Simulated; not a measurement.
**PC2: from a guess to a relaxed structure**

Aim: relax a trial structure of PC2 and see where it ends.

Computed with an electronic-structure code (DFT PBE, scalar-relativistic, plane waves, PAW, unless a step's input says otherwise).

1 further run of the same task is left out (it didn't finish).

### 1 The starting structure

It takes space group P6_3/mmc (No. 194, hexagonal). The conventional cell has a = 4.180 Å, b = 4.180 Å, c = 5.392 Å, α = 90.00°, β = 90.00°, γ = 120.00°. P (site symmetry -6m2) is surrounded by 11 C at 2.41 to 2.76 Å. C (site symmetry -3m) is surrounded by 8 C at 2.70 to 2.76 Å and 6 P at 2.76 Å. Around C (site symmetry -6m2) lie 5 P at 2.41 to 2.70 Å and 6 C at 2.76 Å.

Coordinates:

```xyz
6
Lattice="4.1799 0.0000 0.0000 -2.0900 3.6199 0.0000 0.0000 0.0000 5.3916" Properties=species:S:1:pos:R:3 pbc="T T T"
P     0.0000    2.4133    4.0437
P     2.0900    1.2066    1.3479
C     0.0000    0.0000    0.0000
C     0.0000    0.0000    2.6958
C     0.0000    2.4133    1.3479
C     2.0900    1.2066    4.0437
```

Recipe of the guess: species swapped into a database cell of SiNi2 (P6_3/mmc, No. 194), with P on the Si sites and C on the Ni sites. The dimensions are guesses.

### 2 Probe: one point on a coarse mesh

File input.yaml:

```yaml
crystal:
  lattice:
    - [4.17992191, 0.0, 0.0]
    - [-2.08996095, 3.61991856, 0.0]
    - [0.0, 0.0, 5.39161978]
  atoms:
    - { symbol: P, position: [0.33333333, 0.66666667, 0.75] }
    - { symbol: P, position: [0.66666667, 0.33333333, 0.25] }
    - { symbol: C, position: [0.0, 0.0, 0.0] }
    - { symbol: C, position: [0.0, 0.0, 0.5] }
    - { symbol: C, position: [0.33333333, 0.66666667, 0.25] }
    - { symbol: C, position: [0.66666667, 0.33333333, 0.75] }
basis:
  ecutwfc: 420
kpoints:
  mp_grid: { grid: [6, 6, 4] }
hamiltonian:
  xc: pbe
scf:
  occupations: { method: gaussian, width: 0.1 }
  lower_state_search: "off"
output:
  forces: true
  stress: true
  eigenvalues: true
```

The run is started by

```bash
> dft run input.yaml --threads 1 --pin off --max-ram 2560MiB --backend cpu --events-out ev --progress --plain --runs-dir out
```

Output, cut to the lines that bear on the results:

```text
Warning: RAYON_NUM_THREADS=1 ignored (pool sized by the plan → 1); use --threads N
[...]
Pseudopotentials: kind: paw
Pseudopotential: P, paw, valence charge 5, recommended cutoff 420 eV (normal), P.paw
Pseudopotential: C, paw, valence charge 4, recommended cutoff 420 eV (normal), C.paw
Functional definition: PBE
[...]
Crystal: 6 atoms, lattice volume = 81.580 Å³
Basis set: ecut = 420 eV, 1585 PW (Γ), exchange–correlation on 60×60×80 points (8 copies of the dense FFT grid, shifted against one another)
Bands: 19, of which v1, the nominal top of the filled ones, is band 13 counted from 1 (12 counted from 0)
Symmetry: 24 space group operations
Space group: P63/mmc (ITA 194), of the structure as read, at distance tolerance 4.3e-5 Å
[...]
  atom   1  P      0.00000000     0.00000000     0.00000000
  atom   2  P     -0.00000000    -0.00000000     0.00000000
  atom   3  C     -0.00000000     0.00000000    -0.00000000
  atom   4  C      0.00000000     0.00000000    -0.00000000
  atom   5  C      0.00000000     0.00000000     0.00000000
  atom   6  C     -0.00000000    -0.00000000     0.00000000
[...]
--- Stress (GPa, compression-positive) ---
      -27.569489       0.000000       0.000000
        0.000000     -27.569489       0.000000
        0.000000       0.000000     -25.878246
  P = ⅓ Tr σ = -27.0057 GPa (-270.057 kbar)
--- Band table (eV; the first three rows and the last of 21) ---
  k-point 0: bands = ["-8.1309", "-4.8833", "-3.1418", "-1.4325", "-0.7821", "1.6322", "2.6360", "2.6360", "3.1805", "3.3195", "3.3195", "4.3115", "4.3115", "4.8593", "5.4368", "6.0399", "6.0399", "7.2579", "8.2268"]
[...]
```

Run time: 2.1 s. Hardware: 1 thread of Arm Neoverse V2, shared host; peak memory 0.32 GiB.

Read-out: pressure -27.0 GPa, largest force 0.00 eV/Å, gap on this mesh none (metal). A cheap, loose relaxation comes first.

### 3 Spin check on a coarse mesh

File input.yaml:

```yaml
crystal:
  lattice:
    - [4.17992191, 0.0, 0.0]
    - [-2.08996095, 3.61991856, 0.0]
    - [0.0, 0.0, 5.39161978]
  atoms:
    - { symbol: P, position: [0.33333333, 0.66666667, 0.75] }
    - { symbol: P, position: [0.66666667, 0.33333333, 0.25] }
    - { symbol: C, position: [0.0, 0.0, 0.0], spin: 1.0 }
    - { symbol: C, position: [0.0, 0.0, 0.5], spin: 1.0 }
    - { symbol: C, position: [0.33333333, 0.66666667, 0.25], spin: 1.0 }
    - { symbol: C, position: [0.66666667, 0.33333333, 0.75], spin: 1.0 }
basis:
  ecutwfc: 420
kpoints:
  mp_grid: { grid: [6, 6, 4] }
hamiltonian:
  xc: pbe
scf:
  occupations: { method: gaussian, width: 0.1 }
  lower_state_search: "off"
output:
  forces: true
  stress: true
  eigenvalues: true
  populations: true
magnetization:
  spin_polarized: true
```

The run is started by

```bash
> dft run input.yaml --threads 1 --pin off --max-ram 2560MiB --backend cpu --events-out ev --progress --plain --runs-dir out
```

Output, cut to the lines that bear on the results:

```text
[...]
SCF converged after 19 iterations
Magnetization: 0.0000 μB (13.0000 up, 13.0000 down)
Absolute magnetization: 0.0000 μB (∫|ρ↑−ρ↓|, with the PAW one-centre terms)
Spin contamination: 0.0000 ħ² per cell (⟨S²⟩ above its minimum at these occupations)
[...]
--- Löwdin populations: 6 sites ---
  site symbol       q [e]    m [muB]
     0      P      4.3783    -0.0000
     1      P      4.3783    -0.0000
     2      C      4.1976     0.0000
     3      C      4.1976     0.0000
     4      C      4.3366    -0.0000
     5      C      4.3366    -0.0000
  spilling = 0.006734 (of n_electrons = 26.000000)
```

Wall time 10 s (1 thread of Arm Neoverse V2, shared host); peak memory 0.35 GiB.

By site:

| atom | Löwdin electrons |
| --- | --- |
| P1 | 4.38 |
| P2 | 4.38 |
| C3 | 4.20 |
| C4 | 4.20 |
| C5 | 4.34 |
| C6 | 4.34 |

The Löwdin counts miss 0.18 of the 26 electrons, which the atomic orbitals do not span, so they are no charges.

The same cell is solved with trial moments on C. The largest site moment that stays is 0.00 μB and the cell's total 0.00 μB. The workflow keeps spin only above 0.25 μB on a site, so the next run goes without spin.

(Part 1 of 4 ends here.)
